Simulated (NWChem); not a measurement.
**CH5SSn (SMILES [CH3][SnH][SH]): levels of theory compared**

Aim: a comparison of 4 runs (UHF/STO-3G, UHF/3-21G, UB2PLYP/3-21G, U-wB97X/def2-SVP) of CH5SSn. 

The calculation is run with NWChem 7.3.0.

### Step 1. Starting point

CH5SSn: 8 atoms, total charge 0, spin state doublet. As SMILES, `[CH3][SnH][SH]`. Geometry: relaxed at PBE0-D4/def2-TZVP. This is one conformer, not always the lowest.

Bond lengths: C1–Sn2 2.163 Å, Sn2–S3 2.422 Å, C1–H4 1.089 Å, C1–H5 1.091 Å, C1–H6 1.090 Å, Sn2–H7 1.730 Å, S3–H8 1.343 Å. Angles: C1–Sn2–S3 107.5°, C1–Sn2–H7 110.4°, S3–Sn2–H7 102.4°, Sn2–C1–H4 109.9°, Sn2–C1–H5 107.7°, Sn2–C1–H6 109.6°, Sn2–S3–H8 93.7°, H4–C1–H5 109.9°, H4–C1–H6 109.7°, H5–C1–H6 110.0°.

### Step 2. Energy and gradient at UHF/STO-3G (run 1)

File mymol.nw:

```
start mymol
memory stack 880 mb heap 220 mb global 1100 mb
geometry units angstrom noautosym nocenter noautoz
 C       -0.719300       0.879900      -0.461600
 Sn       1.192800      -0.087200      -0.164200
 S        0.858400      -1.894200       1.413800
 H       -1.045300       1.349700       0.465200
 H       -1.435800       0.113500      -0.760900
 H       -0.629800       1.633300      -1.244000
 H        1.671700      -0.930300      -1.596900
 H        0.199300      -1.121800       2.292800
end
basis spherical bse
 C library STO-3G
 Sn library STO-3G
 S library STO-3G
 H library STO-3G
end
scf
 nopen 1
 uhf
 thresh 1e-08
 maxiter 80
 print low
end
task scf gradient
```

Run with:

```
$ nwchem mymol.nw > mymol.out
```

Standard output:

```text
[...]
  functions       =    46
[...]
  wavefunction    = UHF
[...]
         Total SCF energy =  -6396.796632673876
      One electron energy =  -9535.325000186809
      Two electron energy =   2795.223391124262
 Nuclear repulsion energy =    343.304976388671
                       Sz =      0.5000
                 Sz(Sz+1) =      0.7500
                      S^2 =      0.7529
[...]
                         UHF ENERGY GRADIENTS
    atom               coordinates                        gradient
                 x          y          z           x          y          z
   1 C      -1.359280   1.662770  -0.872298   -0.022698   0.013729  -0.001727
   2 Sn      2.254065  -0.164784  -0.310293    0.002939   0.025749   0.015140
   3 S       1.622141  -3.579519   2.671695    0.003597  -0.022944   0.004432
   4 H      -1.975331   2.550563   0.879101    0.003051   0.001457   0.009019
   5 H      -2.713269   0.214484  -1.437893    0.000826  -0.011909  -0.001470
   6 H      -1.190149   3.086489  -2.350819    0.007213   0.004366  -0.006042
   7 H       3.159055  -1.758012  -3.017703    0.009931  -0.018150  -0.024341
   8 H       0.376622  -2.119895   4.332764   -0.004859   0.007703   0.004988
 Task  times  cpu:       12.4s     wall:       12.4s
 Total times  cpu:       12.5s     wall:       12.5s
```

Run time: 13 s. Hardware: 1 thread of Intel Xeon Platinum 8375C at 2.90GHz (Ice Lake), shared host; peak memory 0.1 GiB.

### Step 3. Energy and gradient at UHF/3-21G (run 2)

File ch5ssn.nw:

```
start ch5ssn
memory 2200 mb

geometry noautosym nocenter noautoz
   C       -0.719300       0.879900      -0.461600
   Sn       1.192800      -0.087200      -0.164200
   S        0.858400      -1.894200       1.413800
   H       -1.045300       1.349700       0.465200
   H       -1.435800       0.113500      -0.760900
   H       -0.629800       1.633300      -1.244000
   H        1.671700      -0.930300      -1.596900
   H        0.199300      -1.121800       2.292800
end

basis "ao basis" spherical bse
   * library 3-21G
end

scf
   doublet
   uhf
   thresh 1e-08
   maxiter 80
   print low
end

task scf gradient
```

Run with:

```
$ nwchem ch5ssn.nw > ch5ssn.out
```

Standard output:

```text
[...]
  functions       =    63
[...]
  wavefunction    = UHF
[...]
         Total SCF energy =  -6432.399753986168
      One electron energy =  -9559.140960291696
      Two electron energy =   2783.436229916856
 Nuclear repulsion energy =    343.304976388671
                       Sz =      0.5000
                 Sz(Sz+1) =      0.7500
                      S^2 =      0.7527
[...]
                         UHF ENERGY GRADIENTS
    atom               coordinates                        gradient
                 x          y          z           x          y          z
   1 C      -1.359280   1.662770  -0.872298    0.002231  -0.001128  -0.000315
   2 Sn      2.254065  -0.164784  -0.310293   -0.008200  -0.013559   0.016114
   3 S       1.622141  -3.579519   2.671695    0.001822   0.013819  -0.011978
   4 H      -1.975331   2.550563   0.879101    0.001047   0.000999   0.005448
   5 H      -2.713269   0.214484  -1.437893   -0.000707  -0.006103  -0.000931
   6 H      -1.190149   3.086489  -2.350819    0.003026   0.002829  -0.003667
   7 H       3.159055  -1.758012  -3.017703   -0.002639   0.000718   0.004090
   8 H       0.376622  -2.119895   4.332764    0.003419   0.002426  -0.008762
 Task  times  cpu:       14.5s     wall:       14.5s
 Total times  cpu:       14.5s     wall:       14.5s
```

It took 15 s on 1 thread of Intel Xeon Platinum 8375C at 2.90GHz (Ice Lake), shared host; peak memory 0.099 GiB.

Run 3 isn't shown in full; the table further down has it.

### Step 4. Energy and gradient at U-wB97X/def2-SVP (core potential) (run 4)

File work.nw:

```
start work
title "CH5SSn"
memory stack 880 mb heap 220 mb global 1100 mb
geometry units angstrom noautosym nocenter noautoz
C     -0.719300     0.879900    -0.461600
Sn     1.192800    -0.087200    -0.164200
S      0.858400    -1.894200     1.413800
H     -1.045300     1.349700     0.465200
H     -1.435800     0.113500    -0.760900
H     -0.629800     1.633300    -1.244000
H      1.671700    -0.930300    -1.596900
H      0.199300    -1.121800     2.292800
end
basis "ao basis" spherical bse
C library def2-SVP
Sn library def2-SVP
S library def2-SVP
H library def2-SVP
end
ecp bse
Sn library def2-SVP
end
dft
xc wb97x
mult 2
grid xfine
convergence energy 1e-08
maxiter 100
mulliken
print medium
end
task dft gradient
```

Run with:

```
$ nwchem work.nw > work.out
```

Standard output:

```text
[...]
          Wavefunction type:  spin polarized.
          No. of atoms     :     8
          No. of electrons :    49
[...]
          Charge           :     0
          Spin multiplicity:     2
[...]
          AO basis - number of functions:    83
[...]
              XC Information
              --------------
                       wb97x  Method XC Functional
                     Hartree-Fock (Exact) Exchange  1.000
                         wb97x Exchange Functional  1.000
                      wb97x Correlation Functional  1.000
[...]
 d= 0,ls=0.0,diis     1   -653.4169886643 -8.28D+02  4.92D-03  6.49D-02    12.1
[...]
 d= 0,ls=0.0,diis    11   -653.4574258663 -3.15D-09  5.15D-07  2.27D-10   134.3
[...]
         Total DFT energy =     -653.457425866339
      One electron energy =    -1327.645022724755
           Coulomb energy =      551.000275772145
    Exchange-Corr. energy =      -51.043416213102
 Nuclear repulsion energy =      174.230737299374
[...]
      Total Density - Mulliken Population Analysis
     ---------------------------------------------
    Atom       Charge   Shell Charges
 -----------   ------   -------------------------------------------------------
    1 C    6     6.30   1.99  0.87  0.27  2.08  1.08  0.02
    2 Sn  22    21.62   0.42  1.60  1.10  0.32  2.76  3.25  1.37  0.64  9.71  0.45
    3 S   16    16.28   2.00  1.98  1.22  0.65  5.93  1.81  2.65  0.04
    4 H    1     0.93   0.73  0.18  0.03
    5 H    1     0.92   0.73  0.17  0.03
    6 H    1     0.93   0.73  0.18  0.03
    7 H    1     1.09   0.67  0.41  0.01
    8 H    1     0.92   0.71  0.18  0.03
[...]
      <S2> =      0.7548 (Exact =     0.7500)
[...]
  wavefunction    = open shell
[...]
```

Wall time 2.8 min (1 thread of Intel Xeon Platinum 8375C at 2.90GHz (Ice Lake), shared host); peak memory 0.17 GiB.

### Step 5. Overview of the runs

```csv
run,level,task,iteration cap,energy (Eh),⟨S²⟩,largest force (eV/Å),wall time
1,UHF/STO-3G,gradient,80,-6396.796633,0.753,1.643,13 s
2,UHF/3-21G,gradient,80,-6432.399754,0.753,1.162,15 s
3,UB2PLYP/3-21G,energy,100,-6435.010572,0.752,–,39 s
4,U-wB97X/def2-SVP (core potential),gradient,100,-653.457426,0.755,0.333,2.8 min
```

### Step 6. Summary of results

| quantity | value |
| --- | --- |
| run 4: total energy | -653.45743 Eh |
| run 4: dipole moment | 2.31 D |
| run 4: HOMO energy (highest over α and β) | -7.75 eV |
| run 4: LUMO energy (lowest over α and β) | -1.58 eV |
| run 4: ⟨S²⟩ | 0.755 |
| run 4: largest force on an atom | 0.333 eV/Å |

Totals of different functionals can't be ranked against each other. Some runs of one species differ in core potentials or relativity; totals across that change don't compare. In run 1 the basis is minimal, so the values are rough. In runs 1, 2, 3 relativity is left out where basis or elements ask for it. All runs together took 3.9 min, the longest 2.8 min.
